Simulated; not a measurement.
# NaPSe3: what a guessed cell relaxes into, part 3 of 3

Where does this trial cell of NaPSe3 go when cell and atoms are let free?

DFT PBE, scalar-relativistic, plane waves, PAW. The steps go on from the part before.

## Step 4: Full relaxation

The end of the coarse run is made exact in the group found at a tolerance of 0.06 Å and reduced to its primitive cell.

File input.yaml:

```yaml
crystal:
  lattice:
    - [4.9591676396, 0.0, 0.0]
    - [0.0, 4.9591676396, 0.0]
    - [0.0, 0.0, 4.9591676396]
  atoms:
    - { symbol: Na, position: [0.5, 0.5, 0.5] }
    - { symbol: P, position: [0.0, 0.0, 0.0] }
    - { symbol: Se, position: [0.5, 0.0, 0.0] }
    - { symbol: Se, position: [0.0, 0.5, 0.0] }
    - { symbol: Se, position: [0.0, 0.0, 0.5] }
basis:
  ecutwfc: 420
kpoints:
  mp_grid: { grid: [8, 8, 8] }
hamiltonian:
  xc: pbe
scf:
  occupations: { method: gaussian, width: 0.1 }
output:
  forces: true
  stress: true
  eigenvalues: true
relax:
  adjacent_minimum: "off"
  f_tol: 0.01
  max_steps: 80
  cell: { stress_tol: 0.05 }
```

The run is started by

```bash
$ dft run input.yaml --threads 1 --pin off --max-ram 2048MiB --backend cpu --events-out ev --progress --plain --runs-dir out
```

Standard output:

```text
Warning: RAYON_NUM_THREADS=1 ignored (pool sized by the plan → 1); use --threads N
Engine: dft, aarch64-unknown-linux-gnu
Pseudopotentials: kind: paw
Pseudopotential: Na, paw, valence charge 9, recommended cutoff 420 eV (normal), Na.paw
Pseudopotential: P, paw, valence charge 5, recommended cutoff 420 eV (normal), P.paw
Pseudopotential: Se, paw, valence charge 16, recommended cutoff 420 eV (normal), Se.paw
Functional definition: PBE
  parameter kappa = 0.804
  parameter beta = 0.06672455060314922
  exchange = pbe_x(kappa = kappa, mu = beta*pi^2/3)
  correlation = pbe_c(beta = beta)
Crystal: 5 atoms, lattice volume = 121.963 Å³
Basis set: ecut = 420 eV, 2373 PW (Γ), exchange–correlation on 72×72×72 points (8 copies of the dense FFT grid, shifted against one another)
Bands: 38, of which v1, the nominal top of the filled ones, is band 31 counted from 1 (30 counted from 0)
Symmetry: 48 space group operations
Space group: Pm-3m (ITA 221), of the structure as read, at distance tolerance 5.0e-5 Å
k-points: 35 of 512
Non-local potential: Na, projectors of the file, l = 0: 3, l = 1: 2, l = 2: 1
Non-local potential: P, projectors of the file, l = 0: 2, l = 1: 2, l = 2: 2
Non-local potential: Se, projectors of the file, l = 0: 2, l = 1: 2, l = 2: 3, l = 3: 1
PAW form: soft (Blöchl's): semilocal exchange-correlation on the pseudo side does not see the compensation charge
PAW one-centre angular grid: Na, 110 points (default); XC on 64 Gauss nodes
PAW one-centre angular grid: P, 110 points (default); XC on 64 Gauss nodes
PAW one-centre angular grid: Se, 590 points (default); XC on 64 Gauss nodes
Initial density: superposition of atomic densities (neutral atoms: chi_scale 0, normalization atom), corrected by the library's trained network
Initial wavefunctions: pseudopotential atomic-orbital guess
Functional: x = pbe(κ = 0.804, μ = 0.2195149727645171), c = pbe(β = 0.06672455060314922)
SCF iter   1: F=—  HF=-18649.503799 eV  |F-HF|=—  |Δ(HF+E_count)|=         —  Δρ=2.60e-3  dr2=7.89e-3  ethr=1.77e-3  ⟨swp⟩=6.1  Hψ=5295  notcnv=0  defer=2
preconditioner: auto → LDOS  [metal: Δε(μ)=0.005 eV  Ē_g=9.799 eV  σ=0.100 eV  W_gap=0.03  n_scr=26 (ndim 8)  ℏωp=16.5 eV  f_vac=0.076  D(μ)=5.87/eV (n_scr^D=56)  β→1.0]
SCF iter   2: F=—  HF=-18649.501781 eV  |F-HF|=—  |Δ(HF+E_count)|=   2.02e-3  Δρ=8.55e-4  dr2=7.92e-4  ethr=1.27e-5  ⟨swp⟩=2.7  Hψ=2048  notcnv=0  defer=8
SCF iter   3: F=—  HF=-18649.501652 eV  |F-HF|=—  |Δ(HF+E_count)|=   1.29e-4  Δρ=2.35e-4  dr2=8.18e-5  ethr=1.28e-6  ⟨swp⟩=2.0  Hψ=1685  notcnv=0  defer=8
SCF iter   4: F=—  HF=-18649.501606 eV  |F-HF|=—  |Δ(HF+E_count)|=   4.60e-5  Δρ=7.38e-5  dr2=7.47e-6  ethr=1.32e-7  ⟨swp⟩=2.0  Hψ=1788  notcnv=0  defer=8
SCF iter   5: F=—  HF=-18649.501604 eV  |F-HF|=—  |Δ(HF+E_count)|=   1.69e-6  Δρ=1.51e-5  dr2=1.89e-7  ethr=1.20e-8  ⟨swp⟩=2.0  Hψ=2358  notcnv=0  defer=8
SCF iter   6: F=-18649.501604 eV  HF=-18649.501604 eV  |F-HF|=2.42e-8  |Δ(HF+E_count)|=   4.78e-8  Δρ=4.18e-6  dr2=2.07e-8  ethr=1.61e-10  ⟨swp⟩=9.1  Hψ=6090  notcnv=0
SCF 1 converged in 6 iterations: F = -18649.501604 eV  dr2 = 2.07e-8
relax step   1: F+E_penalty+E_count = -18649.50160426 eV  Δ(F+E_penalty+E_count) = +0.000e0 eV  max|allowed force component| = 2.564e-28 eV/Å  Δτ_max = 0.0000 Å  P = -0.410 GPa  Ω = 121.963 Å³  (6 SCF iters, dr2 threshold 1.00e-7 eV, accepted)
Crystal: 5 atoms, lattice volume = 121.130 Å³
Initial density: handed on by an earlier stage of this run
Initial wavefunctions: those handed on with the density
iter 1 solved again at ethr=1.91e-7 eV; its pass at ethr=3.10e-3 eV (dr2=1.19e-4 eV) is discarded
SCF iter   1: F=—  HF=-18649.503122 eV  |F-HF|=—  |Δ(HF+E_count)|=         —  Δρ=2.05e-4  dr2=1.09e-4  ethr=1.91e-7  ⟨swp⟩=2.9  Hψ=6013  notcnv=0
preconditioner: auto → LDOS  [metal: Δε(μ)=0.023 eV  Ē_g=9.827 eV  σ=0.100 eV  W_gap=0.13  n_scr=26 (ndim 8)  ℏωp=16.5 eV  f_vac=0.066  D(μ)=5.93/eV (n_scr^D=56)  β→1.0]
SCF iter   2: F=—  HF=-18649.503034 eV  |F-HF|=—  |Δ(HF+E_count)|=   8.82e-5  Δρ=1.50e-4  dr2=1.35e-5  ethr=1.75e-7  ⟨swp⟩=2.0  Hψ=2407  notcnv=0
SCF iter   3: F=—  HF=-18649.503027 eV  |F-HF|=—  |Δ(HF+E_count)|=   6.82e-6  Δρ=4.11e-5  dr2=1.14e-6  ethr=2.17e-8  ⟨swp⟩=2.0  Hψ=2320  notcnv=0
SCF iter   4: F=-18649.503027 eV  HF=-18649.503027 eV  |F-HF|=1.12e-9  |Δ(HF+E_count)|=   5.59e-7  Δρ=6.89e-6  dr2=5.90e-8  ethr=6.78e-10  ⟨swp⟩=5.7  Hψ=5695  notcnv=0
SCF 2 converged in 4 iterations: F = -18649.503027 eV  dr2 = 5.90e-8
relax step   2: F+E_penalty+E_count = -18649.50302662 eV  Δ(F+E_penalty+E_count) = -1.422e-3 eV  max|allowed force component| = 1.586e-29 eV/Å  Δτ_max = 0.0000 Å  P = -0.116 GPa  Ω = 121.130 Å³  energy of the carried Pulay correction = +5.185e-5 eV  (4 SCF iters, dr2 threshold 4.20e-7 eV, accepted)
Crystal: 5 atoms, lattice volume = 120.806 Å³
iter 1 solved again at ethr=3.18e-8 eV; its pass at ethr=3.10e-3 eV (dr2=1.97e-5 eV) is discarded
SCF iter   1: F=—  HF=-18649.503218 eV  |F-HF|=—  |Δ(HF+E_count)|=         —  Δρ=8.47e-5  dr2=1.81e-5  ethr=3.18e-8  ⟨swp⟩=2.9  Hψ=5844  notcnv=0
preconditioner: auto → LDOS  [metal: Δε(μ)=0.023 eV  Ē_g=9.842 eV  σ=0.100 eV  W_gap=0.13  n_scr=26 (ndim 8)  ℏωp=16.6 eV  f_vac=0.064  D(μ)=5.91/eV (n_scr^D=56)  β→1.0]
SCF iter   2: F=—  HF=-18649.503164 eV  |F-HF|=—  |Δ(HF+E_count)|=   5.36e-5  Δρ=6.33e-5  dr2=2.39e-6  ethr=2.92e-8  ⟨swp⟩=2.0  Hψ=2411  notcnv=0
SCF iter   3: F=—  HF=-18649.503163 eV  |F-HF|=—  |Δ(HF+E_count)|=   1.23e-6  Δρ=1.65e-5  dr2=1.88e-7  ethr=3.86e-9  ⟨swp⟩=2.0  Hψ=2330  notcnv=0
SCF iter   4: F=-18649.503163 eV  HF=-18649.503163 eV  |F-HF|=1.38e-9  |Δ(HF+E_count)|=   8.14e-8  Δρ=2.79e-6  dr2=9.97e-9  ethr=5.41e-11  ⟨swp⟩=6.2  Hψ=5706  notcnv=0
SCF 3 converged in 4 iterations: F = -18649.503163 eV  dr2 = 9.97e-9
relax step   3: F+E_penalty+E_count = -18649.50316290 eV  Δ(F+E_penalty+E_count) = -1.363e-4 eV  max|allowed force component| = 1.359e-29 eV/Å  Δτ_max = 0.0000 Å  P = +0.002 GPa  Ω = 120.806 Å³  energy of the carried Pulay correction = +7.218e-5 eV  (4 SCF iters, dr2 threshold 3.36e-8 eV, accepted)
Initial wavefunctions: pseudopotential atomic-orbital guess (no wavefunctions were taken with the density)
iter 1 solved again at ethr=5.95e-8 eV; its pass at ethr=3.10e-3 eV (dr2=3.69e-5 eV) is discarded
SCF iter   1: F=—  HF=-18649.503137 eV  |F-HF|=—  |Δ(HF+E_count)|=         —  Δρ=6.70e-6  dr2=2.48e-8  ethr=5.95e-8  ⟨swp⟩=4.2  Hψ=8832  notcnv=0
preconditioner: auto → LDOS  [metal: Δε(μ)=0.023 eV  Ē_g=9.842 eV  σ=0.100 eV  W_gap=0.13  n_scr=26 (ndim 8)  ℏωp=16.6 eV  f_vac=0.065  D(μ)=5.91/eV (n_scr^D=56)  β→1.0]
SCF iter   2: F=—  HF=-18649.503088 eV  |F-HF|=—  |Δ(HF+E_count)|=   4.92e-5  Δρ=3.94e-6  dr2=1.42e-8  ethr=4.00e-11  ⟨swp⟩=3.0  Hψ=2629  notcnv=0
SCF iter   3: F=—  HF=-18649.503088 eV  |F-HF|=—  |Δ(HF+E_count)|=   1.06e-8  Δρ=6.68e-7  dr2=4.35e-10  ethr=2.29e-11  ⟨swp⟩=2.0  Hψ=2419  notcnv=0
SCF iter   4: F=-18649.503088 eV  HF=-18649.503088 eV  |F-HF|=2.55e-11  |Δ(HF+E_count)|=  3.35e-10  Δρ=1.87e-7  dr2=3.87e-11  ethr=1.00e-12  ⟨swp⟩=4.7  Hψ=6190  notcnv=0
SCF 4 converged in 4 iterations: F = -18649.503088 eV  dr2 = 3.87e-11
relax step   4: F+E_penalty+E_count = -18649.50308820 eV  Δ(F+E_penalty+E_count) = +7.470e-5 eV  max|allowed force component| = 1.588e-29 eV/Å  Δτ_max = 0.0000 Å  P = +0.002 GPa  Ω = 120.806 Å³  stress off target by 1.74e-3 GPa  SCF on the basis re-selected at this cell (its energy is not comparable with the rows above)  (4 SCF iters)
basis re-selected at this cell: Δ(F+E_penalty+E_count) = +7.470e-5 eV, ΔP = -0.000 GPa vs the last step (what re-selecting the basis moved, of the pressure what is left beyond the Pulay correction that the steps carried, after the strain that the cell walked since its last selection, with what the two solves' SCF thresholds leave and, on support functions, any second-order correction that the steps lacked; it is no measure of the basis error at this ecutwfc). This SCF's stress stands 1.74e-3 GPa from its target on what of the cell is left free (relax.cell.stress_tol is 5.00e-2 GPa) and its largest allowed force component is 1.59e-29 eV/Å (relax.f_tol is 1.00e-2 eV/Å): within both
SCF converged after 4 iterations
Free energy (F): -18649.503088 eV
Harris-Foulkes:  -18649.503088 eV  (|F-HF|=2.55e-11)
Internal energy: -18649.473534 eV  (E = F + TS)
E sigma→0 (E₀):  -18649.488311 eV
Entropy (-TS):   -0.029554 eV (-5.911 meV/atom)
Fermi energy:    6.148860 eV
--- Per-component energies (eV) ---
  E_band       = -1417.137052
  E_kinetic    = 543.451932
  E_local      = -8986.861556  (includes V_loc(G=0)·N_el)
  E_nonlocal   = -1636.975428
  E_hartree    = 4229.902340
  E_xc         = -411.484058
  E_vxc        = -403.347363  (∫ρ·V_xc dr)
  E_paw        = -6567.465302  (= ΣΔE_a)
  E_vpaw       = 606.792158  (= ΣTr[D̂ρ^β])
  E_aug_tail   = -0.001812  (compensation charges beyond the density's cutoff)
  E_ewald      = -5820.039650
  E_smearing   = -0.029554  (= −TS)
  E_closure    = 0.000000  (closes the sum)
  Σ components = -18649.503088   (vs F -18649.503088, Δ=0.00e0)
--- Forces (eV/Å), atoms counted from 1 ---
  atom   1  Na    -0.00000000    -0.00000000    -0.00000000
  atom   2  P      0.00000000     0.00000000    -0.00000000
  atom   3  Se     0.00000000     0.00000000     0.00000000
  atom   4  Se     0.00000000     0.00000000     0.00000000
  atom   5  Se    -0.00000000    -0.00000000     0.00000000
  max |Σ_I F_I| component: 1.53e-29 eV/Å
--- Stress (GPa, compression-positive) ---
        0.001743       0.000000      -0.000000
        0.000000       0.001743      -0.000000
       -0.000000      -0.000000       0.001743
  P = ⅓ Tr σ = 0.0017 GPa (0.017 kbar)
--- Band table (eV; the first three rows and the last of 35) ---
  k-point 0: bands = ["-45.6009", "-41.2497", "-41.2477", "-41.2477", "-41.1989", "-41.1989", "-41.1989", "-41.1960", "-41.1960", "-41.1960", "-41.0613", "-41.0613", "-41.0613", "-41.0604", "-41.0604", "-41.0591", "-17.5098", "-17.5098", "-17.5098", "-8.7178", "-5.5571", "-5.5571", "-0.8896", "0.0191", "0.0191", "0.0191", "5.5125", "5.5125", "5.5125", "5.5533", "5.5533", "5.5533", "9.0610", "11.1302", "11.1302", "11.1302", "12.1512", "12.1512"]
  k-point 1: bands = ["-45.6009", "-41.2496", "-41.2478", "-41.2477", "-41.1989", "-41.1988", "-41.1988", "-41.1961", "-41.1961", "-41.1960", "-41.0613", "-41.0613", "-41.0613", "-41.0604", "-41.0604", "-41.0591", "-17.5099", "-17.5098", "-17.5098", "-8.6602", "-5.6784", "-5.5533", "-1.3627", "0.0502", "0.0502", "0.7901", "5.3444", "5.3444", "5.3837", "5.4217", "5.5433", "5.5433", "9.3767", "11.1785", "11.4941", "11.4941", "12.0606", "12.4586"]
  k-point 2: bands = ["-45.6009", "-41.2494", "-41.2479", "-41.2477", "-41.1989", "-41.1984", "-41.1984", "-41.1964", "-41.1964", "-41.1960", "-41.0613", "-41.0613", "-41.0613", "-41.0604", "-41.0602", "-41.0592", "-17.5103", "-17.5097", "-17.5097", "-8.5016", "-5.9919", "-5.5441", "-1.8250", "0.1295", "0.1295", "2.0587", "4.9452", "4.9452", "5.1037", "5.2194", "5.5601", "5.5601", "10.0643", "10.3369", "11.3058", "12.3735", "12.3735", "12.4546"]
  k-point 34: bands = ["-45.6009", "-41.2483", "-41.2483", "-41.2483", "-41.1977", "-41.1977", "-41.1977", "-41.1972", "-41.1972", "-41.1972", "-41.0618", "-41.0611", "-41.0611", "-41.0599", "-41.0599", "-41.0599", "-17.5104", "-17.5104", "-17.5104", "-6.4163", "-6.4163", "-6.4163", "-5.8142", "2.6483", "2.6483", "2.6483", "4.9108", "4.9108", "6.1810", "6.1810", "6.1810", "6.9964", "6.9964", "6.9964", "8.6459", "8.9152", "14.4725", "14.4725"]
--- Relaxed structure (3 steps of the walk, 3 accepted, 1 SCFs on fresh bases) ---
  F+E_penalty+E_count = -18649.50308820 eV   max|allowed force component| = 1.588e-29 eV/Å   (the final SCF, on the basis selected at the relaxed cell)
  cell:  # Å, volume = 120.8057 Å³
    - [4.943438117451632, 2.8888949165808538e-34, -1.6049416203226967e-35]
    - [2.8888949165808538e-34, 4.943438117451632, 2.407412430484045e-34]
    - [-1.6049416203226967e-35, 2.407412430484045e-34, 4.943438117451632]
  atoms:
    - { symbol: Na, position: [0.5, 0.5, 0.5] }
    - { symbol: P, position: [2.1230209975630585e-34, -1.7476087480072927e-35, 1.1650724986520821e-35] }
    - { symbol: Se, position: [0.5, 4.401384994951873e-35, -4.530837494827431e-36] }
    - { symbol: Se, position: [-1.178017748653731e-34, 0.5, -7.767149991115915e-36] }
    - { symbol: Se, position: [-9.191127489506518e-35, -1.7476087479981673e-35, 0.5] }
```

Wall time 70 s (1 thread of Arm Neoverse N1, shared host); peak memory 0.44 GiB.

The steps of the relaxation:

| step | energy from step 1 (eV/cell) | largest force component (eV/Å) | pressure (GPa) | volume (Å³) |
| --- | --- | --- | --- | --- |
| 1 | 0.0000 | 0.0000 | -0.41 | 121.96 |
| 2 | -0.0014 | 0.0000 | -0.12 | 121.13 |
| 3 | -0.0016 | 0.0000 | 0.00 | 120.81 |
| 4 | -0.0015 | 0.0000 | 0.00 | 120.81 |

Step 1 is the start. Step 4 repeats the geometry before it on a plane-wave basis chosen anew for that cell, so its energy need not be comparable with the rows above.

|  | before | after | change |
| --- | --- | --- | --- |
| a (Å) | 4.959 | 4.943 | -0.3 % |
| b (Å) | 4.959 | 4.943 | -0.3 % |
| c (Å) | 4.959 | 4.943 | -0.3 % |
| volume (Å³/atom) | 24.39 | 24.16 | -0.9 % |
| shortest distance (Å) | 2.480 | 2.472 | -0.3 % |
| space group (0.01 Å) | Pm-3m | Pm-3m | same |

The run keeps the 48 symmetry operations of the start, so it could not have lowered the symmetry.

## Step 5: Results

What follows sums up all 3 parts. Changes of volume or cell count from the first structure of part 1.

| quantity | value |
| --- | --- |
| symmetry at the end (tolerance 0.05 Å) | space group Pm-3m (No. 221) |
| conventional cell | a = 4.943 Å, b = 4.943 Å, c = 4.943 Å, α = 90.00°, β = 90.00°, γ = 90.00° |
| volume | 24.16 Å³/atom |
| energy over the elements, black P | -0.03 eV/atom |
| gap on the mesh | none (metal) |

The space group Pm-3m (No. 221) is kept, and the volume per atom grows by 13.5 % from the first guess. The formation energy of this structure is too near zero to say whether it is bound against the elements. No finished test with a distortion of lower symmetry is shown, so the end may be a saddle point. Spin polarisation is off in the runs that give these values; a magnetic solution could lie lower.
